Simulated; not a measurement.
# Pb3Se: which structure is lowest

Aim: relax 2 candidate structures of Pb3Se by the same steps and rank them by energy.

Method: DFT PBE, scalar-relativistic, plane waves, PAW.

**1. Starting point**

It takes space group Pm-3m (No. 221, cubic). The conventional cell has a = 5.312 Å, b = 5.312 Å, c = 5.312 Å, α = 90.00°, β = 90.00°, γ = 90.00°. Pb (site symmetry 4/mmm) is surrounded by 2 Se at 2.66 Å. Se (site symmetry m-3m) is surrounded by 6 Pb at 2.66 Å.

Structure file:

```
CELL_PARAMETERS angstrom
5.31217 0.00000 0.00000
0.00000 5.31217 0.00000
0.00000 0.00000 5.31217
ATOMIC_POSITIONS crystal
Pb 0.50000 0.00000 0.00000
Pb 0.00000 0.50000 0.00000
Pb 0.00000 0.00000 0.50000
Se 0.00000 0.00000 0.00000
```

This is candidate A: anti-ReO3 type (Pm-3m, No. 221).

**2. Probe: one point at the start (candidate A)**

Contents of input.yaml:

```yaml
crystal:
  lattice:
    - [5.3121727264, 0.0, 0.0]
    - [0.0, 5.3121727264, 0.0]
    - [0.0, 0.0, 5.3121727264]
  atoms:
    - { symbol: Pb, position: [0.5, 0.0, 0.0] }
    - { symbol: Pb, position: [0.0, 0.5, 0.0] }
    - { symbol: Pb, position: [0.0, 0.0, 0.5] }
    - { symbol: Se, position: [0.0, 0.0, 0.0] }
basis:
  ecutwfc: 420
kpoints:
  mp_grid: { grid: [4, 4, 4] }
hamiltonian:
  xc: pbe
scf:
  occupations: { method: gaussian, width: 0.1 }
  lower_state_search: "off"
output:
  forces: true
  stress: true
  eigenvalues: true
```

Launch:

```bash
> dft run input.yaml --threads 1 --pin off --max-ram 2560MiB --backend cpu --events-out ev --progress --plain --runs-dir out
```

Standard output (excerpt; [...] marks lines left out):

```text
[...]
SCF converged after 7 iterations
Free energy (F): -41185.114706 eV
[...]
E sigma→0 (E₀):  -41185.106261 eV
Entropy (-TS):   -0.016889 eV (-4.222 meV/atom)
Fermi energy:    7.512770 eV
[...]
--- Forces (eV/Å), atoms counted from 1 ---
  atom   1  Pb     0.00000000    -0.00000000     0.00000000
  atom   2  Pb     0.00000000    -0.00000000     0.00000000
  atom   3  Pb     0.00000000    -0.00000000     0.00000000
  atom   4  Se    -0.00000000    -0.00000000    -0.00000000
[...]
--- Stress (GPa, compression-positive) ---
       12.674967      -0.000000       0.000000
       -0.000000      12.674967      -0.000000
        0.000000       0.000000      12.674967
  P = ⅓ Tr σ = 12.6750 GPa (126.750 kbar)
--- Band table (eV; the first three rows and the last of 10) ---
[...]
```

Run time: 3.3 s. Hardware: 1 thread of Arm Neoverse V2, shared host; peak memory 0.38 GiB.

Read-out: pressure 12.7 GPa, largest force 0.00 eV/Å, gap on this mesh none (metal). With stress or forces this large, a rough relaxation on a coarse mesh goes ahead of the careful one.

**3. Rough relaxation on the coarse mesh (candidate A)**

input.yaml: that of step 2 with these lines changed.

```diff
@@ -23 +23,6 @@
   eigenvalues: true
+relax:
+  adjacent_minimum: "off"
+  f_tol: 0.04
+  max_steps: 70
+  cell: { stress_tol: 0.4 }
```

Launch:

```bash
> dft run input.yaml --threads 1 --pin off --max-ram 2560MiB --backend cpu --events-out ev --progress --plain --runs-dir out
```

Standard output:

```text
Warning: RAYON_NUM_THREADS=1 ignored (pool sized by the plan → 1); use --threads N
Engine: dft, aarch64-unknown-linux-gnu
Pseudopotentials: kind: paw
Pseudopotential: Pb, paw, valence charge 14, recommended cutoff 420 eV (normal), Pb.paw
Pseudopotential: Se, paw, valence charge 16, recommended cutoff 420 eV (normal), Se.paw
Functional definition: PBE
  parameter kappa = 0.804
  parameter beta = 0.06672455060314922
  exchange = pbe_x(kappa = kappa, mu = beta*pi^2/3)
  correlation = pbe_c(beta = beta)
Crystal: 4 atoms, lattice volume = 149.905 Å³
Basis set: ecut = 420 eV, 2945 PW (Γ), exchange–correlation on 72×72×72 points (8 copies of the dense FFT grid, shifted against one another)
Bands: 35, of which v1, the nominal top of the filled ones, is band 29 counted from 1 (28 counted from 0)
Symmetry: 48 space group operations
Space group: Pm-3m (ITA 221), of the structure as read, at distance tolerance 5.3e-5 Å
k-points: 10 of 64
Non-local potential: Pb, projectors of the file, l = 0: 2, l = 1: 2, l = 2: 2, l = 3: 2
Non-local potential: Se, projectors of the file, l = 0: 2, l = 1: 2, l = 2: 3, l = 3: 1
PAW form: soft (Blöchl's): semilocal exchange-correlation on the pseudo side does not see the compensation charge
PAW one-centre angular grid: Pb, 590 points (default); XC on 64 Gauss nodes
PAW one-centre angular grid: Se, 590 points (default); XC on 64 Gauss nodes
Initial density: superposition of atomic densities (neutral atoms: chi_scale 0, normalization atom), corrected by the library's trained network
Initial wavefunctions: pseudopotential atomic-orbital guess
Functional: x = pbe(κ = 0.804, μ = 0.2195149727645171), c = pbe(β = 0.06672455060314922)
SCF iter   1: F=—  HF=-41185.152865 eV  |F-HF|=—  |Δ(HF+E_count)|=         —  Δρ=5.13e-3  dr2=1.30e-1  ethr=1.77e-3  ⟨swp⟩=9.1  Hψ=1766  notcnv=0  defer=1
preconditioner: auto → LDOS  [metal: Δε(μ)=0.082 eV  Ē_g=15.342 eV  σ=0.100 eV  W_gap=0.44  n_scr=26 (ndim 8)  ℏωp=21.0 eV  f_vac=0.120  D(μ)=3.15/eV (n_scr^D=18)  β→1.0]
SCF iter   2: F=—  HF=-41185.123064 eV  |F-HF|=—  |Δ(HF+E_count)|=   2.98e-2  Δρ=4.26e-3  dr2=3.42e-2  ethr=2.25e-4  ⟨swp⟩=2.7  Hψ=578  notcnv=0  defer=9
SCF iter   3: F=—  HF=-41185.116704 eV  |F-HF|=—  |Δ(HF+E_count)|=   6.36e-3  Δρ=1.33e-3  dr2=7.72e-3  ethr=5.90e-5  ⟨swp⟩=2.7  Hψ=680  notcnv=0  defer=9
SCF iter   4: F=—  HF=-41185.114813 eV  |F-HF|=—  |Δ(HF+E_count)|=   1.89e-3  Δρ=4.16e-4  dr2=8.06e-4  ethr=1.33e-5  ⟨swp⟩=2.0  Hψ=629  notcnv=0  defer=9
SCF iter   5: F=—  HF=-41185.114713 eV  |F-HF|=—  |Δ(HF+E_count)|=   1.00e-4  Δρ=9.77e-5  dr2=2.77e-5  ethr=1.39e-6  ⟨swp⟩=2.0  Hψ=411  notcnv=0  defer=9
SCF iter   6: F=—  HF=-41185.114705 eV  |F-HF|=—  |Δ(HF+E_count)|=   8.22e-6  Δρ=2.24e-5  dr2=9.36e-7  ethr=4.77e-8  ⟨swp⟩=2.3  Hψ=621  notcnv=0  defer=9
SCF iter   7: F=-41185.114706 eV  HF=-41185.114706 eV  |F-HF|=2.73e-8  |Δ(HF+E_count)|=   9.53e-7  Δρ=5.71e-6  dr2=5.81e-8  ethr=1.72e-10  ⟨swp⟩=11.3  Hψ=1891  notcnv=0
SCF 1 converged in 7 iterations: F = -41185.114706 eV  dr2 = 5.81e-8
relax step   1: F+E_penalty+E_count = -41185.11470554 eV  Δ(F+E_penalty+E_count) = +0.000e0 eV  max|allowed force component| = 4.434e-29 eV/Å  Δτ_max = 0.0000 Å  P = +12.675 GPa  Ω = 149.905 Å³  (7 SCF iters, dr2 threshold 1.00e-7 eV, accepted)
Crystal: 4 atoms, lattice volume = 172.462 Å³
Basis set: ecut = 420 eV, 3407 PW (Γ), exchange–correlation on 72×72×72 points (8 copies of the dense FFT grid, shifted against one another)
Initial density: handed on by an earlier stage of this run
Initial wavefunctions: those handed on with the density
iter 1 solved again at ethr=6.60e-5 eV; its pass at ethr=3.10e-3 eV (dr2=3.83e-2 eV) is discarded
SCF iter   1: F=—  HF=-41186.286464 eV  |F-HF|=—  |Δ(HF+E_count)|=         —  Δρ=2.98e-3  dr2=4.04e-2  ethr=6.60e-5  ⟨swp⟩=1.8  Hψ=2507  notcnv=0
preconditioner: auto → LDOS  [metal: Δε(μ)=0.070 eV  Ē_g=14.924 eV  σ=0.100 eV  W_gap=0.38  n_scr=32 (ndim 8)  ℏωp=19.6 eV  f_vac=0.164  D(μ)=4.64/eV (n_scr^D=26)  β→1.0]
SCF iter   2: F=—  HF=-41186.275428 eV  |F-HF|=—  |Δ(HF+E_count)|=   1.10e-2  Δρ=1.23e-3  dr2=3.17e-3  ethr=6.60e-5  ⟨swp⟩=2.0  Hψ=676  notcnv=0
SCF iter   3: F=—  HF=-41186.274892 eV  |F-HF|=—  |Δ(HF+E_count)|=   5.35e-4  Δρ=5.17e-4  dr2=1.31e-3  ethr=5.46e-6  ⟨swp⟩=2.1  Hψ=639  notcnv=0
SCF iter   4: F=—  HF=-41186.274377 eV  |F-HF|=—  |Δ(HF+E_count)|=   5.15e-4  Δρ=1.90e-4  dr2=2.24e-4  ethr=2.26e-6  ⟨swp⟩=2.0  Hψ=633  notcnv=0
SCF iter   5: F=—  HF=-41186.274377 eV  |F-HF|=—  |Δ(HF+E_count)|=   5.64e-7  Δρ=4.40e-5  dr2=1.70e-5  ethr=3.87e-7  ⟨swp⟩=2.0  Hψ=415  notcnv=0
SCF iter   6: F=—  HF=-41186.274377 eV  |F-HF|=—  |Δ(HF+E_count)|=   1.20e-7  Δρ=1.66e-5  dr2=7.50e-7  ethr=2.93e-8  ⟨swp⟩=2.1  Hψ=643  notcnv=0
SCF iter   7: F=-41186.274377 eV  HF=-41186.274377 eV  |F-HF|=1.03e-8  |Δ(HF+E_count)|=   3.19e-7  Δρ=6.02e-6  dr2=6.68e-8  ethr=6.90e-10  ⟨swp⟩=7.4  Hψ=1576  notcnv=0
SCF 2 converged in 7 iterations: F = -41186.274377 eV  dr2 = 6.68e-8
relax step   2: F+E_penalty+E_count = -41186.27437706 eV  Δ(F+E_penalty+E_count) = -1.160e0 eV  max|allowed force component| = 4.421e-29 eV/Å  Δτ_max = 0.0000 Å  P = +4.711 GPa  Ω = 172.462 Å³  energy of the carried Pulay correction = -2.244e-3 eV  (7 SCF iters, dr2 threshold 4.00e-7 eV, accepted)
Crystal: 4 atoms, lattice volume = 189.263 Å³
Basis set: ecut = 420 eV, 3743 PW (Γ), exchange–correlation on 72×72×72 points (8 copies of the dense FFT grid, shifted against one another)
iter 1 solved again at ethr=1.45e-5 eV; its pass at ethr=3.10e-3 eV (dr2=8.40e-3 eV) is discarded
SCF iter   1: F=—  HF=-41186.580971 eV  |F-HF|=—  |Δ(HF+E_count)|=         —  Δρ=1.36e-3  dr2=8.91e-3  ethr=1.45e-5  ⟨swp⟩=2.1  Hψ=2638  notcnv=0
preconditioner: auto → LDOS  [metal: Δε(μ)=0.059 eV  Ē_g=14.724 eV  σ=0.100 eV  W_gap=0.32  n_scr=32 (ndim 8)  ℏωp=18.7 eV  f_vac=0.185  D(μ)=5.45/eV (n_scr^D=32)  β→1.0]
SCF iter   2: F=—  HF=-41186.578277 eV  |F-HF|=—  |Δ(HF+E_count)|=   2.69e-3  Δρ=3.98e-4  dr2=5.57e-4  ethr=1.45e-5  ⟨swp⟩=2.2  Hψ=643  notcnv=0
SCF iter   3: F=—  HF=-41186.578300 eV  |F-HF|=—  |Δ(HF+E_count)|=   2.36e-5  Δρ=2.27e-4  dr2=2.90e-4  ethr=9.60e-7  ⟨swp⟩=2.0  Hψ=639  notcnv=0
SCF iter   4: F=—  HF=-41186.578104 eV  |F-HF|=—  |Δ(HF+E_count)|=   1.96e-4  Δρ=8.34e-5  dr2=3.33e-5  ethr=5.00e-7  ⟨swp⟩=2.0  Hψ=641  notcnv=0
SCF iter   5: F=—  HF=-41186.578111 eV  |F-HF|=—  |Δ(HF+E_count)|=   6.87e-6  Δρ=2.08e-5  dr2=1.95e-6  ethr=5.74e-8  ⟨swp⟩=2.0  Hψ=643  notcnv=0
SCF iter   6: F=-41186.578113 eV  HF=-41186.578113 eV  |F-HF|=2.67e-8  |Δ(HF+E_count)|=   1.66e-6  Δρ=1.15e-5  dr2=3.51e-7  ethr=6.90e-10  ⟨swp⟩=8.0  Hψ=1687  notcnv=0
SCF 3 converged in 6 iterations: F = -41186.578113 eV  dr2 = 3.51e-7
relax step   3: F+E_penalty+E_count = -41186.57811272 eV  Δ(F+E_penalty+E_count) = -3.037e-1 eV  max|allowed force component| = 1.880e-29 eV/Å  Δτ_max = 0.0000 Å  P = +1.364 GPa  Ω = 189.263 Å³  energy of the carried Pulay correction = -3.621e-3 eV  (6 SCF iters, dr2 threshold 4.00e-7 eV, accepted)
Crystal: 4 atoms, lattice volume = 197.084 Å³
Basis set: ecut = 420 eV, 3887 PW (Γ), exchange–correlation on 72×72×72 points (8 copies of the dense FFT grid, shifted against one another)
iter 1 solved again at ethr=2.40e-6 eV; its pass at ethr=3.10e-3 eV (dr2=1.39e-3 eV) is discarded
SCF iter   1: F=—  HF=-41186.616467 eV  |F-HF|=—  |Δ(HF+E_count)|=         —  Δρ=4.85e-4  dr2=1.09e-3  ethr=2.40e-6  ⟨swp⟩=3.1  Hψ=2258  notcnv=0
preconditioner: auto → LDOS  [metal: Δε(μ)=0.055 eV  Ē_g=14.643 eV  σ=0.100 eV  W_gap=0.30  n_scr=32 (ndim 8)  ℏωp=18.3 eV  f_vac=0.191  D(μ)=5.75/eV (n_scr^D=32)  β→1.0]
SCF iter   2: F=—  HF=-41186.616116 eV  |F-HF|=—  |Δ(HF+E_count)|=   3.52e-4  Δρ=1.30e-4  dr2=7.24e-5  ethr=1.89e-6  ⟨swp⟩=2.0  Hψ=643  notcnv=0
SCF iter   3: F=—  HF=-41186.615991 eV  |F-HF|=—  |Δ(HF+E_count)|=   1.24e-4  Δρ=8.00e-5  dr2=3.51e-5  ethr=1.25e-7  ⟨swp⟩=2.0  Hψ=641  notcnv=0
SCF iter   4: F=—  HF=-41186.615971 eV  |F-HF|=—  |Δ(HF+E_count)|=   2.03e-5  Δρ=3.08e-5  dr2=4.60e-6  ethr=6.05e-8  ⟨swp⟩=2.0  Hψ=639  notcnv=0
SCF iter   5: F=—  HF=-41186.615972 eV  |F-HF|=—  |Δ(HF+E_count)|=   1.12e-6  Δρ=1.02e-5  dr2=4.02e-7  ethr=7.93e-9  ⟨swp⟩=2.0  Hψ=643  notcnv=0
SCF iter   6: F=-41186.615972 eV  HF=-41186.615972 eV  |F-HF|=1.26e-8  |Δ(HF+E_count)|=   2.65e-7  Δρ=4.85e-6  dr2=7.42e-8  ethr=6.90e-10  ⟨swp⟩=7.3  Hψ=1576  notcnv=0
SCF 4 converged in 6 iterations: F = -41186.615972 eV  dr2 = 7.42e-8
relax step   4: F+E_penalty+E_count = -41186.61597215 eV  Δ(F+E_penalty+E_count) = -3.786e-2 eV  max|allowed force component| = 2.207e-29 eV/Å  Δτ_max = 0.0000 Å  P = +0.247 GPa  Ω = 197.084 Å³  energy of the carried Pulay correction = -4.195e-3 eV  (6 SCF iters, dr2 threshold 4.00e-7 eV, accepted)
Basis set: ecut = 420 eV, 3887 PW (Γ), exchange–correlation on 80×80×80 points (8 copies of the dense FFT grid, shifted against one another)
Initial wavefunctions: pseudopotential atomic-orbital guess (no wavefunctions were taken with the density)
iter 1 solved again at ethr=2.18e-7 eV; its pass at ethr=3.10e-3 eV (dr2=1.26e-4 eV) is discarded
SCF iter   1: F=—  HF=-41186.607305 eV  |F-HF|=—  |Δ(HF+E_count)|=         —  Δρ=6.95e-4  dr2=3.69e-5  ethr=2.18e-7  ⟨swp⟩=3.6  Hψ=2534  notcnv=0
preconditioner: auto → LDOS  [metal: Δε(μ)=0.055 eV  Ē_g=14.652 eV  σ=0.100 eV  W_gap=0.30  n_scr=32 (ndim 8)  ℏωp=18.3 eV  f_vac=0.183  D(μ)=5.66/eV (n_scr^D=32)  β→1.0]
SCF iter   2: F=—  HF=-41186.620714 eV  |F-HF|=—  |Δ(HF+E_count)|=   1.34e-2  Δρ=2.46e-5  dr2=3.91e-6  ethr=6.36e-8  ⟨swp⟩=2.8  Hψ=663  notcnv=0
SCF iter   3: F=—  HF=-41186.620708 eV  |F-HF|=—  |Δ(HF+E_count)|=   5.90e-6  Δρ=2.13e-5  dr2=1.60e-6  ethr=6.74e-9  ⟨swp⟩=2.0  Hψ=643  notcnv=0
SCF iter   4: F=—  HF=-41186.620712 eV  |F-HF|=—  |Δ(HF+E_count)|=   3.65e-6  Δρ=1.35e-5  dr2=7.57e-7  ethr=2.76e-9  ⟨swp⟩=2.0  Hψ=639  notcnv=0
SCF iter   5: F=—  HF=-41186.620716 eV  |F-HF|=—  |Δ(HF+E_count)|=   4.20e-6  Δρ=2.26e-6  dr2=1.65e-8  ethr=1.30e-9  ⟨swp⟩=2.4  Hψ=439  notcnv=0
SCF iter   6: F=-41186.620716 eV  HF=-41186.620716 eV  |F-HF|=4.58e-9  |Δ(HF+E_count)|=   2.18e-8  Δρ=5.74e-7  dr2=8.19e-10  ethr=4.41e-12  ⟨swp⟩=6.4  Hψ=1455  notcnv=0
SCF 5 converged in 6 iterations: F = -41186.620716 eV  dr2 = 8.19e-10
relax step   5: F+E_penalty+E_count = -41186.62071628 eV  Δ(F+E_penalty+E_count) = -4.744e-3 eV  max|allowed force component| = 3.453e-29 eV/Å  Δτ_max = 0.0000 Å  P = +0.286 GPa  Ω = 197.084 Å³  stress off target by 2.86e-1 GPa  SCF on the basis re-selected at this cell (its energy is not comparable with the rows above)  (6 SCF iters)
basis re-selected at this cell: Δ(F+E_penalty+E_count) = -4.744e-3 eV, ΔP = +0.040 GPa vs the last step (what re-selecting the basis moved, of the pressure what is left beyond the Pulay correction that the steps carried, after the strain that the cell walked since its last selection, with what the two solves' SCF thresholds leave and, on support functions, any second-order correction that the steps lacked; it is no measure of the basis error at this ecutwfc). The dense FFT grid was sized anew with the basis: this SCF ran on 40×40×40 points, the steps before it on 36×36×36, so part of this shift can come from that change (see relax.cell in the input reference). This SCF's stress stands 2.86e-1 GPa from its target on what of the cell is left free (relax.cell.stress_tol is 4.00e-1 GPa) and its largest allowed force component is 3.45e-29 eV/Å (relax.f_tol is 4.00e-2 eV/Å): within both
SCF converged after 6 iterations
Free energy (F): -41186.620716 eV
Harris-Foulkes:  -41186.620716 eV  (|F-HF|=4.58e-9)
Internal energy: -41186.592174 eV  (E = F + TS)
E sigma→0 (E₀):  -41186.606445 eV
Entropy (-TS):   -0.028542 eV (-7.136 meV/atom)
Fermi energy:    4.926504 eV
--- Per-component energies (eV) ---
  E_band       = -824.738727
  E_kinetic    = 978.896467
  E_local      = -8535.308179  (includes V_loc(G=0)·N_el)
  E_nonlocal   = 453.219526
  E_hartree    = 3774.051875
  E_xc         = -763.675666
  E_vxc        = -491.243918  (∫ρ·V_xc dr)
  E_paw        = -33124.042970  (= ΣΔE_a)
  E_vpaw       = -778.405036  (= ΣTr[D̂ρ^β])
  E_aug_tail   = -0.000425  (compensation charges beyond the density's cutoff)
  E_ewald      = -3969.732801
  E_smearing   = -0.028542  (= −TS)
  E_closure    = -0.000000  (closes the sum)
  Σ components = -41186.620716   (vs F -41186.620716, Δ=0.00e0)
--- Forces (eV/Å), atoms counted from 1 ---
  atom   1  Pb     0.00000000     0.00000000     0.00000000
  atom   2  Pb    -0.00000000     0.00000000     0.00000000
  atom   3  Pb    -0.00000000     0.00000000     0.00000000
  atom   4  Se     0.00000000     0.00000000    -0.00000000
  max |Σ_I F_I| component: 4.70e-29 eV/Å
--- Stress (GPa, compression-positive) ---
        0.286345      -0.000000       0.000000
       -0.000000       0.286345      -0.000000
        0.000000      -0.000000       0.286345
  P = ⅓ Tr σ = 0.2863 GPa (2.863 kbar)
--- Band table (eV; the first three rows and the last of 10) ---
  k-point 0: bands = ["-43.2306", "-43.2306", "-43.2236", "-43.2236", "-43.2236", "-12.8504", "-12.6375", "-12.6375", "-12.6375", "-12.6080", "-12.6080", "-12.5959", "-12.5959", "-12.5779", "-12.5779", "-12.5779", "-12.5520", "-12.5487", "-12.5487", "-12.5487", "-8.8418", "-3.1386", "-3.1386", "-3.1055", "-0.0512", "-0.0512", "-0.0512", "5.5125", "5.5125", "5.5125", "5.9929", "5.9929", "5.9929", "7.7579", "9.6583"]
  k-point 1: bands = ["-43.2306", "-43.2305", "-43.2236", "-43.2236", "-43.2236", "-12.8158", "-12.6365", "-12.6253", "-12.6253", "-12.6230", "-12.6079", "-12.5955", "-12.5902", "-12.5788", "-12.5783", "-12.5783", "-12.5619", "-12.5619", "-12.5574", "-12.5487", "-8.8325", "-3.7670", "-3.1266", "-3.1078", "0.0255", "0.0255", "1.3580", "4.9903", "5.2204", "5.2204", "5.5777", "5.8179", "5.8179", "8.2525", "8.7911"]
  k-point 2: bands = ["-43.2306", "-43.2305", "-43.2236", "-43.2236", "-43.2236", "-12.7726", "-12.6462", "-12.6356", "-12.6078", "-12.5963", "-12.5963", "-12.5951", "-12.5941", "-12.5941", "-12.5812", "-12.5798", "-12.5765", "-12.5765", "-12.5660", "-12.5487", "-8.8226", "-4.2072", "-3.1145", "-3.0994", "0.1079", "0.1079", "3.2603", "4.6684", "4.8575", "4.8575", "5.2610", "5.8162", "5.8162", "5.9592", "9.2619"]
  k-point 9: bands = ["-43.2305", "-43.2305", "-43.2236", "-43.2236", "-43.2236", "-12.6624", "-12.6624", "-12.6624", "-12.6089", "-12.6089", "-12.6089", "-12.5970", "-12.5900", "-12.5900", "-12.5900", "-12.5717", "-12.5717", "-12.5532", "-12.5532", "-12.5532", "-8.8106", "-4.0842", "-4.0842", "-4.0842", "3.0580", "3.0580", "3.0580", "3.5807", "3.5807", "3.5807", "5.4543", "6.3561", "6.3561", "7.6088", "7.8336"]
--- Relaxed structure (4 steps of the walk, 4 accepted, 1 SCFs on fresh bases) ---
  F+E_penalty+E_count = -41186.62071628 eV   max|allowed force component| = 3.453e-29 eV/Å   (the final SCF, on the basis selected at the relaxed cell)
  cell:  # Å, volume = 197.0841 Å³
    - [5.819475957611872, 1.1294776653020976e-32, 1.5407439555097883e-33]
    - [1.1294776653020976e-32, 5.819475957611872, -3.851859888774472e-34]
    - [5.135813185032624e-34, -3.851859888774472e-34, 5.819475957611872]
  atoms:
    - { symbol: Pb, position: [0.5, 3.4040331347734204e-47, 1.2700977902358114e-47] }
    - { symbol: Pb, position: [-9.083123590777318e-47, 0.5, 1.2711668961198482e-47] }
    - { symbol: Pb, position: [6.286342598136844e-47, -1.3790931351133711e-46, 0.5] }
    - { symbol: Se, position: [-2.929855957998028e-46, 1.6658618284045058e-47, -3.263028323678929e-47] }
```

Run time: 19 s. Hardware: 1 thread of Arm Neoverse V2, shared host; peak memory 0.42 GiB.

Relaxation path:

| step | E - E(step 1) (eV/cell) | largest force component (eV/Å) | pressure (GPa) | volume (Å³) |
| --- | --- | --- | --- | --- |
| 1 | 0.0000 | 0.0000 | 12.67 | 149.91 |
| 2 | -1.1597 | 0.0000 | 4.71 | 172.46 |
| 3 | -1.4634 | 0.0000 | 1.36 | 189.26 |
| 4 | -1.5013 | 0.0000 | 0.25 | 197.08 |
| 5 | -1.5060 | 0.0000 | 0.29 | 197.08 |

Step 1 is the start. Step 5 repeats the geometry before it on a plane-wave basis chosen anew for that cell, so its energy need not be comparable with the rows above.

|  | before | after | change |
| --- | --- | --- | --- |
| a (Å) | 5.312 | 5.819 | +9.5 % |
| b (Å) | 5.312 | 5.819 | +9.5 % |
| c (Å) | 5.312 | 5.819 | +9.5 % |
| volume (Å³/atom) | 37.48 | 49.27 | +31.5 % |
| shortest distance (Å) | 2.656 | 2.910 | +9.5 % |
| space group (0.01 Å) | Pm-3m | Pm-3m | same |

Forces and stress were held to the start's 48 operations: a distortion of lower symmetry was not tested.

**4. Relaxing cell and atoms (candidate A)**

Contents of input.yaml:

```yaml
crystal:
  lattice:
    - [5.8194759576, 0.0, 0.0]
    - [0.0, 5.8194759576, 0.0]
    - [0.0, 0.0, 5.8194759576]
  atoms:
    - { symbol: Pb, position: [0.5, 0.0, 0.0] }
    - { symbol: Pb, position: [0.0, 0.5, 0.0] }
    - { symbol: Pb, position: [0.0, 0.0, 0.5] }
    - { symbol: Se, position: [0.0, 0.0, 0.0] }
basis:
  ecutwfc: 420
kpoints:
  mp_grid: { grid: [8, 8, 8] }
hamiltonian:
  xc: pbe
scf:
  occupations: { method: gaussian, width: 0.1 }
output:
  forces: true
  stress: true
  eigenvalues: true
relax:
  adjacent_minimum: "off"
  f_tol: 0.01
  max_steps: 80
  cell: { stress_tol: 0.05 }
```

Launch:

```bash
> dft run input.yaml --threads 1 --pin off --max-ram 2560MiB --backend cpu --events-out ev --progress --plain --runs-dir out
```

Standard output (excerpt; [...] marks lines left out):

```text
Warning: RAYON_NUM_THREADS=1 ignored (pool sized by the plan → 1); use --threads N
[...]
[... 4 set-up lines as earlier in the session ...]
[...]
Crystal: 4 atoms, lattice volume = 197.084 Å³
[...]
--- Relaxed structure (1 steps of the walk, 1 accepted, 1 SCFs on fresh bases) ---
  F+E_penalty+E_count = -41186.77116835 eV   max|allowed force component| = 4.118e-29 eV/Å   (the final SCF, on the basis selected at the relaxed cell)
  cell:  # Å, volume = 197.0841 Å³
    - [5.8194759576, 0.0, 0.0]
    - [0.0, 5.8194759576, 0.0]
    - [0.0, 0.0, 5.8194759576]
  atoms:
    - { symbol: Pb, position: [0.5, 0.0, 0.0] }
    - { symbol: Pb, position: [0.0, 0.5, 0.0] }
    - { symbol: Pb, position: [0.0, 0.0, 0.5] }
    - { symbol: Se, position: [0.0, 0.0, 0.0] }
```

Run time: 29 s. Hardware: 1 thread of Arm Neoverse V2, shared host; peak memory 0.51 GiB.

Step by step:

| step | energy from step 1 (eV/cell) | largest force component (eV/Å) | pressure (GPa) | volume (Å³) |
| --- | --- | --- | --- | --- |
| 1 | 0.0000 | 0.0000 | 0.01 | 197.08 |
| 2 | 0.0000 | 0.0000 | 0.01 | 197.08 |

Step 1 is the start. Step 2 repeats the geometry before it on a plane-wave basis chosen anew for that cell, so its energy need not be comparable with the rows above.

|  | before | after | change |
| --- | --- | --- | --- |
| a (Å) | 5.819 | 5.819 | 0.0 % |
| b (Å) | 5.819 | 5.819 | 0.0 % |
| c (Å) | 5.819 | 5.819 | 0.0 % |
| volume (Å³/atom) | 49.27 | 49.27 | 0.0 % |
| shortest distance (Å) | 2.910 | 2.910 | 0.0 % |
| space group (0.01 Å) | Pm-3m | Pm-3m | same |

Forces and stress were held to the start's 48 operations: a distortion of lower symmetry was not tested.

**5. Candidate B: anti-AlF3 type (R-3c, No. 167)**

It takes space group R-3c (No. 167, trigonal). Conventional cell: a = 7.088 Å, b = 7.088 Å, c = 17.892 Å, α = 90.00°, β = 90.00°, γ = 120.00°. Pb (site symmetry 2) has 2 Se at 2.58 Å as nearest neighbours. Se (site symmetry -3) has 6 Pb at 2.58 Å as nearest neighbours.

```cif
data_structure
_symmetry_space_group_name_H-M 'P 1'
_symmetry_Int_Tables_number 1
_cell_length_a 7.2329
_cell_length_b 7.2329
_cell_length_c 7.2329
_cell_angle_alpha 58.677
_cell_angle_beta 58.677
_cell_angle_gamma 58.677
_cell_volume 259.47
loop_
_atom_site_label
_atom_site_type_symbol
_atom_site_fract_x
_atom_site_fract_y
_atom_site_fract_z
_atom_site_occupancy
Pb1 Pb 0.17750 0.32250 0.75000 1
Pb2 Pb 0.75000 0.17750 0.32250 1
Pb3 Pb 0.32250 0.75000 0.17750 1
Pb4 Pb 0.82250 0.67750 0.25000 1
Pb5 Pb 0.25000 0.82250 0.67750 1
Pb6 Pb 0.67750 0.25000 0.82250 1
Se1 Se 0.50000 0.50000 0.50000 1
Se2 Se 0.00000 0.00000 0.00000 1
```

(Continued in part 2 of 3.)
